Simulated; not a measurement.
# Monolayer WSeS (1H type, a generated structure): what a tunnelling microscope would see

The task: relax monolayer WSeS (1H type, a generated structure) and compute the vacuum tail of its states by energy, as an STM tip samples it.

Method: DFT PBE+D3(BJ), scalar-relativistic, plane waves, PAW.

**1. The starting structure**

Symmetry: P3m1, No. 156, trigonal system. Conventional cell: a = 3.538 Å, b = 3.538 Å, c = 21.321 Å, α = 90.00°, β = 90.00°, γ = 120.00°. W (site symmetry 3m) has 3 S at 2.63 Å and 3 Se at 2.63 Å as nearest neighbours. S (site symmetry 3m) has 3 W at 2.63 Å as nearest neighbours. Around Se (site symmetry 3m) lie 3 W at 2.63 Å.

As a file:

```
W S Se
1.0
     3.53757    0.00000    0.00000
    -1.76878    3.06362    0.00000
     0.00000    0.00000   21.32114
W S Se
1 1 1
Cartesian
  0.0000 0.0000 10.6606
  0.0000 2.0424 12.3211
  0.0000 2.0424 9.0000
```

Free-standing sheet.

**2. Relaxing the sheet and its cell in the plane**

input.yaml

```yaml
crystal:
  lattice:
    - [3.53756672, 0.0, 0.0]
    - [-1.76878336, 3.06362265, 0.0]
    - [0.0, 0.0, 21.3211448231]
  atoms:
    - { symbol: W, position: [0.0, 0.0, 0.5] }
    - { symbol: S, position: [0.33333333, 0.66666667, 0.5778838297] }
    - { symbol: Se, position: [0.33333333, 0.66666667, 0.4221161703] }
basis:
  ecutwfc: 420
  fft_grid_basis: typed
kpoints:
  mp_grid: { grid: [12, 12, 1] }
hamiltonian:
  xc: pbe
  dispersion: d3bj
scf:
  occupations: { method: gaussian, width: 0.05 }
output:
  forces: true
  eigenvalues: true
  stress: true
efield:
  axis: 3
  dipole_correction: true
  ramp_width: 0.04
relax:
  adjacent_minimum: "off"
  f_tol: 0.02
  max_steps: 60
  cell: { fix: [c, alpha, beta], stress_tol: 0.05 }
```

The run is started by

```console
$ dft run input.yaml --threads 1 --pin off --max-ram 2211MiB --backend cpu --events-out ev --progress --plain --runs-dir out
```

Log:

```text
Warning: RAYON_NUM_THREADS=1 ignored (pool sized by the plan → 1); use --threads N
Engine: dft, x86_64-unknown-linux-gnu
Pseudopotentials: kind: paw
Pseudopotential: W, paw, valence charge 14, recommended cutoff 420 eV (normal), W.paw
Pseudopotential: S, paw, valence charge 6, recommended cutoff 420 eV (normal), S.paw
Pseudopotential: Se, paw, valence charge 16, recommended cutoff 420 eV (normal), Se.paw
Functional definition: PBE
  parameter kappa = 0.804
  parameter beta = 0.06672455060314922
  exchange = pbe_x(kappa = kappa, mu = beta*pi^2/3)
  correlation = pbe_c(beta = beta)
Crystal: 3 atoms, lattice volume = 231.074 Å³
Basis set: ecut = 420 eV, 4457 PW (Γ), exchange–correlation on 48×48×288 points (8 copies of the dense FFT grid, shifted against one another)
Bands: 22, of which v1, the nominal top of the filled ones, is band 18 counted from 1 (17 counted from 0)
Symmetry: 6 space group operations
Space group: P3m1 (ITA 156), of the structure as read, at distance tolerance 6.1e-5 Å
k-points: 19 of 144 (time reversal used)
Non-local potential: W, projectors of the file, l = 0: 3, l = 1: 2, l = 2: 2, l = 3: 1
Non-local potential: S, projectors of the file, l = 0: 2, l = 1: 2, l = 2: 2
Non-local potential: Se, projectors of the file, l = 0: 2, l = 1: 2, l = 2: 3, l = 3: 1
PAW form: soft (Blöchl's): semilocal exchange-correlation on the pseudo side does not see the compensation charge
PAW one-centre angular grid: W, 590 points (default); XC on 64 Gauss nodes
PAW one-centre angular grid: S, 110 points (default); XC on 64 Gauss nodes
PAW one-centre angular grid: Se, 590 points (default); XC on 64 Gauss nodes
Initial density: superposition of atomic densities (neutral atoms: chi_scale 0, normalization atom), corrected by the library's trained network
Initial wavefunctions: pseudopotential atomic-orbital guess
Functional: x = pbe(κ = 0.804, μ = 0.2195149727645171), c = pbe(β = 0.06672455060314922)
SCF iter   1: F=—  HF=-16757.905389 eV  |F-HF|=—  |Δ(HF+E_count)|=         —  Δρ=2.80e-3  dr2=4.56e-2  ethr=1.77e-3  p=-0.056 e·Å  D=-4.38e-2 V/Å  ΔV_dip=0.93 eV  dr2_dipole=8.55e-3  V_vac-E_F(+/−)=5.63/4.69 eV  ⟨swp⟩=8.3  Hψ=2183  notcnv=0
efield: sawtooth ramp at fractional position 0.9800 (placed from the atoms, in the widest stretch of the axis that holds none; the zero of the levels goes with the place), width 0.0400; the density the first Hamiltonian is built on has a dipole p = -0.056 e·Å; the dipole correction subtracts the counter field D = -4.38e-2 V/Å, which shifts the + side's vacuum level by +0.93 eV against the − side's; the planar-averaged density in the ramp window peaks in size at 1.5e-5 e/Å³
preconditioner: auto → none  [insulator: Δε(μ)=0.844 eV  Ē_g=7.245 eV  σ=0.050 eV  W_gap=1.00  n_scr=12 (ndim 8)  ℏωp=10.4 eV  f_vac=0.682  D(μ)=0.00/eV (n_scr^D=0)  ε∞_Penn≈3.0]
SCF iter   2: F=—  HF=-16757.985356 eV  |F-HF|=—  |Δ(HF+E_count)|=   8.00e-2  Δρ=5.76e-3  dr2=6.41e-1  ethr=1.27e-4  p=0.018 e·Å  D=1.41e-2 V/Å  ΔV_dip=-0.30 eV  dr2_dipole=1.53e-1  V_vac-E_F(+/−)=4.75/5.05 eV  ⟨swp⟩=3.8  Hψ=984  notcnv=0
SCF iter   3: F=—  HF=-16757.910659 eV  |F-HF|=—  |Δ(HF+E_count)|=   7.47e-2  Δρ=1.36e-3  dr2=1.14e-2  ethr=1.27e-4  p=-0.048 e·Å  D=-3.74e-2 V/Å  ΔV_dip=0.80 eV  dr2_dipole=1.86e-3  V_vac-E_F(+/−)=5.41/4.61 eV  ⟨swp⟩=3.0  Hψ=725  notcnv=0
SCF iter   4: F=—  HF=-16757.911141 eV  |F-HF|=—  |Δ(HF+E_count)|=   4.82e-4  Δρ=1.16e-3  dr2=6.99e-3  ethr=3.17e-5  p=-0.038 e·Å  D=-3.01e-2 V/Å  ΔV_dip=0.64 eV  dr2_dipole=2.18e-4  V_vac-E_F(+/−)=5.41/4.76 eV  ⟨swp⟩=2.0  Hψ=630  notcnv=0
SCF iter   5: F=—  HF=-16757.911231 eV  |F-HF|=—  |Δ(HF+E_count)|=   8.96e-5  Δρ=4.92e-4  dr2=8.27e-4  ethr=1.94e-5  p=-0.040 e·Å  D=-3.12e-2 V/Å  ΔV_dip=0.67 eV  dr2_dipole=2.23e-5  V_vac-E_F(+/−)=5.36/4.69 eV  ⟨swp⟩=1.1  Hψ=421  notcnv=0
SCF iter   6: F=—  HF=-16757.911370 eV  |F-HF|=—  |Δ(HF+E_count)|=   1.39e-4  Δρ=1.22e-4  dr2=1.71e-5  ethr=2.30e-6  p=-0.041 e·Å  D=-3.17e-2 V/Å  ΔV_dip=0.68 eV  dr2_dipole=1.35e-9  V_vac-E_F(+/−)=5.34/4.66 eV  ⟨swp⟩=2.0  Hψ=534  notcnv=0
SCF iter   7: F=—  HF=-16757.911440 eV  |F-HF|=—  |Δ(HF+E_count)|=   7.04e-5  Δρ=2.47e-5  dr2=4.03e-6  ethr=4.76e-8  p=-0.040 e·Å  D=-3.16e-2 V/Å  ΔV_dip=0.67 eV  dr2_dipole=3.01e-7  V_vac-E_F(+/−)=5.33/4.66 eV  ⟨swp⟩=2.2  Hψ=654  notcnv=0
iter 8 did not close the SCF: its close was put off until two iterations running show no level that it waits for move by more than its bar (scf_convergence_deferred on its scf_iter line)
SCF iter   8: F=-16757.911440 eV  HF=-16757.911440 eV  |F-HF|=3.03e-8  |Δ(HF+E_count)|=   1.35e-7  Δρ=4.50e-6  dr2=5.79e-8  ethr=2.78e-10  p=-0.040 e·Å  D=-3.17e-2 V/Å  ΔV_dip=0.68 eV  dr2_dipole=3.81e-9  V_vac-E_F(+/−)=5.33/4.66 eV  ⟨swp⟩=7.1  Hψ=2314  notcnv=0
SCF iter   9: F=-16757.911440 eV  HF=-16757.911440 eV  |F-HF|=7.35e-9  |Δ(HF+E_count)|=   4.92e-8  Δρ=1.43e-6  dr2=1.22e-8  ethr=1.61e-10  p=-0.040 e·Å  D=-3.17e-2 V/Å  ΔV_dip=0.68 eV  dr2_dipole=7.26e-10  V_vac-E_F(+/−)=5.33/4.66 eV  ⟨swp⟩=3.2  Hψ=1584  notcnv=0
SCF 1 converged in 9 iterations: F = -16757.911440 eV  dr2 = 1.22e-8
relax step   1: F+E_penalty+E_count = -16757.91144035 eV  Δ(F+E_penalty+E_count) = +0.000e0 eV  max|allowed force component| = 2.638e0 eV/Å  Δτ_max = 0.0000 Å  P = -5.557 GPa  Ω = 231.074 Å³  fix = [c, alpha, beta]  reactions: c -4.226 GPa  (9 SCF iters, dr2 threshold 1.00e-7 eV, accepted)
[... 17 lines left out ...]
relax step   2: F+E_penalty+E_count = -16758.53021985 eV  Δ(F+E_penalty+E_count) = -6.188e-1 eV  max|allowed force component| = 1.434e0 eV/Å  Δτ_max = 0.1951 Å  P = -1.611 GPa  Ω = 219.135 Å³  energy of the carried Pulay correction = +4.243e-4 eV  fix = [c, alpha, beta]  reactions: c +1.902 GPa  (8 SCF iters, dr2 threshold 3.00e-7 eV, accepted)
[... 14 lines left out ...]
relax step   3: F+E_penalty+E_count = -16758.95176289 eV  Δ(F+E_penalty+E_count) = -4.215e-1 eV  max|allowed force component| = 6.371e-1 eV/Å  Δτ_max = 0.1164 Å  P = -0.955 GPa  Ω = 197.825 Å³  energy of the carried Pulay correction = +1.241e-3 eV  fix = [c, alpha, beta]  reactions: c -0.345 GPa  (8 SCF iters, dr2 threshold 3.00e-7 eV, accepted)
[... 13 lines left out ...]
relax step   4: F+E_penalty+E_count = -16758.97931592 eV  Δ(F+E_penalty+E_count) = -2.755e-2 eV  max|allowed force component| = 2.396e-1 eV/Å  Δτ_max = 0.0210 Å  P = +0.442 GPa  Ω = 189.811 Å³  energy of the carried Pulay correction = +1.569e-3 eV  fix = [c, alpha, beta]  reactions: c +0.337 GPa  (7 SCF iters, dr2 threshold 3.00e-7 eV, accepted)
[... 13 lines left out ...]
relax step   5: F+E_penalty+E_count = -16758.98299536 eV  Δ(F+E_penalty+E_count) = -3.679e-3 eV  max|allowed force component| = 1.201e-2 eV/Å  Δτ_max = 0.0052 Å  P = -0.041 GPa  Ω = 191.780 Å³  energy of the carried Pulay correction = +1.487e-3 eV  fix = [c, alpha, beta]  reactions: c -0.034 GPa  (7 SCF iters, dr2 threshold 3.00e-7 eV, accepted)
[... 13 lines left out ...]
relax step   6: F+E_penalty+E_count = -16758.98169019 eV  Δ(F+E_penalty+E_count) = +1.305e-3 eV  max|allowed force component| = 1.161e-2 eV/Å  Δτ_max = 0.0000 Å  P = -0.041 GPa  Ω = 191.780 Å³  fix = [c, alpha, beta]  reactions: c -0.033 GPa  stress off target by 4.54e-2 GPa on what of the cell is left free  SCF on the basis re-selected at this cell (its energy is not comparable with the rows above)  (8 SCF iters)
basis re-selected at this cell: Δ(F+E_penalty+E_count) = +1.305e-3 eV, ΔP = -0.001 GPa vs the last step (what re-selecting the basis moved, of the pressure what is left beyond the Pulay correction that the steps carried, after the strain that the cell walked since its last selection, with what the two solves' SCF thresholds leave and, on support functions, any second-order correction that the steps lacked; it is no measure of the basis error at this ecutwfc). This SCF's stress stands 4.54e-2 GPa from its target on what of the cell is left free (relax.cell.stress_tol is 5.00e-2 GPa) and its largest allowed force component is 1.16e-2 eV/Å (relax.f_tol is 2.00e-2 eV/Å): within both
SCF converged after 8 iterations
Free energy (F): -16758.981690 eV
Harris-Foulkes:  -16758.981690 eV  (|F-HF|=4.37e-11)
Internal energy: -16758.981690 eV  (E = F + TS)
E sigma→0 (E₀):  -16758.981690 eV
Fermi energy:    0.640837 eV
Dipole field:    D = -0.034779 V/Å  (p = -0.036860 e·Å, saw-weighted, corrected)
Work function:   Φ+ = 4.8684 eV   Φ− = 4.1269 eV
Levels:          The Fermi level and band energies are counted from a zero that moves with the ramp; work functions are not
--- Per-component energies (eV) ---
  E_band       = -956.795606
  E_kinetic    = 677.573889
  E_local      = -32006.104067  (includes V_loc(G=0)·N_el)
  E_nonlocal   = -566.422009
  E_hartree    = 15637.861522
  E_xc         = -469.148822
  E_vxc        = -425.616169  (∫ρ·V_xc dr)
  E_paw        = -11074.256801  (= ΣΔE_a)
  E_vpaw       = 88.610125  (= ΣTr[D̂ρ^β])
  E_aug_tail   = -0.000669  (compensation charges beyond the density's cutoff)
  E_efield     = 0.000641  (sawtooth field / dipole correction)
  E_vefield    = -0.559681  (∫n·V_field dr)
  E_ewald      = 11042.486251
  E_disp       = -0.971624  (pairwise vdW)
  E_smearing   = -0.000000  (= −TS)
  E_closure    = -0.000000  (closes the sum)
  Σ components = -16758.981690   (vs F -16758.981690, Δ=0.00e0)
--- Forces (eV/Å), atoms counted from 1 ---
  atom   1  W      0.00000000    -0.00000000     0.00201646
  atom   2  S      0.00000000     0.00000000    -0.01161132
  atom   3  Se     0.00000000     0.00000000     0.00959611
  max |Σ_I F_I| component: 1.26e-6 eV/Å
--- Stress (GPa, compression-positive) ---
       -0.045443       0.000000      -0.000000
        0.000000      -0.045443       0.000000
       -0.000000       0.000000      -0.033159
  P = ⅓ Tr σ = -0.0413 GPa (-0.413 kbar)
--- Band table (eV; the first three rows and the last of 19) ---
  k-point 0: bands = ["-74.1727", "-47.7748", "-47.7748", "-47.7415", "-47.7415", "-47.7288", "-38.4651", "-38.3059", "-38.3059", "-15.0913", "-13.5920", "-6.5384", "-2.9073", "-2.9073", "-2.5594", "-1.4703", "-1.4703", "-0.4044", "2.7156", "2.7156", "2.9573", "2.9573"]
  k-point 1: bands = ["-74.1718", "-47.7749", "-47.7745", "-47.7417", "-47.7416", "-47.7286", "-38.4613", "-38.3258", "-38.3105", "-14.9806", "-13.5415", "-6.4016", "-3.2530", "-2.8248", "-2.6962", "-1.6240", "-1.5060", "-0.4392", "2.5102", "2.6011", "2.7622", "2.9823"]
  k-point 2: bands = ["-74.1693", "-47.7749", "-47.7734", "-47.7421", "-47.7417", "-47.7281", "-38.4510", "-38.3797", "-38.3231", "-14.6635", "-13.3981", "-6.0268", "-3.9504", "-3.2088", "-2.6792", "-1.8895", "-1.6857", "-0.6537", "1.9335", "2.5157", "2.5518", "3.3966"]
  k-point 18: bands = ["-74.1571", "-47.7720", "-47.7713", "-47.7434", "-47.7430", "-47.7258", "-38.5228", "-38.4931", "-38.4013", "-12.6612", "-12.5095", "-5.8330", "-5.5688", "-4.6881", "-4.0530", "-3.5519", "-2.6292", "-0.2557", "1.5521", "2.8090", "3.5553", "5.0691"]
--- Relaxed structure (5 steps of the walk, 5 accepted, 1 SCFs on fresh bases) ---
  F+E_penalty+E_count = -16758.98169019 eV   max|allowed force component| = 1.161e-2 eV/Å   (the final SCF, on the basis selected at the relaxed cell)
  cell:  # Å, volume = 191.7802 Å³
    - [3.2227845019661996, -2.329856453740212e-17, -6.979366007411437e-127]
    - [-1.6113922509830998, 2.791013249625509, -2.3124448968604035e-127]
    - [-4.206509307817898e-126, -4.0379649663649544e-126, 21.3211448231]
  atoms:
    - { symbol: W, position: [-3.700743401630845e-17, -2.4671622953265837e-17, 0.5027435336644611] }
    - { symbol: S, position: [0.33333333333333337, 0.6666666666666666, 0.5751018225121314] }
    - { symbol: Se, position: [0.33333333333333337, 0.6666666666666666, 0.422154643823408] }
```

Wall time 25 s (1 thread of AMD EPYC 9R45 (Zen 5), shared host); peak memory 0.52 GiB.

Relaxation path:

```
step  E - E(step 1) (eV/cell)  largest force component (eV/Å)
   1                   0.0000                          2.6377
   2                  -0.6188                          1.4339
   3                  -1.0403                          0.6371
   4                  -1.0679                          0.2396
   5                  -1.0716                          0.0120
   6                  -1.0703                          0.0116
```

Step 1 is the start. Step 6 repeats the geometry before it on a plane-wave basis chosen anew for that cell, so its energy need not be comparable with the rows above.


|  | before | after | change |
| --- | --- | --- | --- |
| a (Å) | 3.538 | 3.223 | -8.9 % |
| b (Å) | 3.538 | 3.223 | -8.9 % |
| γ (°) | 120.00 | 120.00 | +0.0 % |
| thickness between outer atoms (Å) | 3.321 | 3.261 | -1.8 % |

The cell repeats along c, and a dipole correction in the vacuum removes the field between the copies.

This gives gap on the mesh 1.79 eV; dipole along +c -0.037 e·Å per cell.

**3. The cell for the images**

Clean surface before relaxation. Layers, bottom to top:

```csv
plane,atoms per cell,height over the lowest (Å)
1,Se,0.00
2,W,1.72
3,S,3.26
```

(Continued in part 2 of 3.)
